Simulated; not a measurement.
# GaC: the cost of one run

Method: DFT PBE, scalar-relativistic, plane waves, PAW.

3 further runs of the same task are left out: 3 set aside as unsound or not needed.

## Step 1: The starting structure

The structure is trigonal, space group R-3m (No. 166). Conventional cell: a = 3.557 Å, b = 3.557 Å, c = 17.280 Å, α = 90.00°, β = 90.00°, γ = 120.00°. Around Tl (site symmetry -3m) lie 6 Pb at 3.54 Å and 6 Tl at 3.56 Å. Around Pb (site symmetry -3m) lie 6 Tl at 3.54 Å and 6 Pb at 3.56 Å.

Structure file:

```
Tl Pb
1.0
     1.77871    1.02694    5.75989
    -1.77871    1.02694    5.75989
     0.00000   -2.05388    5.75989
Tl Pb
1 1
Direct
  0.50000 0.50000 0.50000
  0.00000 0.00000 0.00000
```

It goes back to an entry of the Materials Project, which need not be the stable form.

It is the result of an earlier relaxation at this level (volume 31.56 Å³/atom; gap on the mesh: none (metal)).

## Step 2: The substitution Pb → C, Tl → Ga

The start of GaC: fractional positions of relaxed TlPb, cell scaled by 0.775, a guess from tabulated radii.

## Step 3: A first look at the start (GaC)

File input.yaml:

```yaml
crystal:
  lattice:
    - [1.3786788004, 0.7959805766, 4.4644933667]
    - [-1.3786788004, 0.7959805766, 4.4644933667]
    - [0.0, -1.5919611531, 4.4644933667]
  atoms:
    - { symbol: Ga, position: [0.5, 0.5, 0.5] }
    - { symbol: C, position: [0.0, 0.0, 0.0] }
basis:
  ecutwfc: 420
kpoints:
  mp_grid: { grid: [9, 9, 9] }
hamiltonian:
  xc: pbe
scf:
  occupations: { method: gaussian, width: 0.1 }
output:
  forces: true
  stress: true
  eigenvalues: true
```

On the command line:

```sh
$ dft run input.yaml --threads 1 --pin off --max-ram 1331MiB --backend cpu --events-out ev --progress --plain --runs-dir out
```

**Question.** How long does this run take on 1 thread of an Arm CPU, shared host, and how much memory does it need?

About 3.7 s, with a peak of 0.36 GiB.
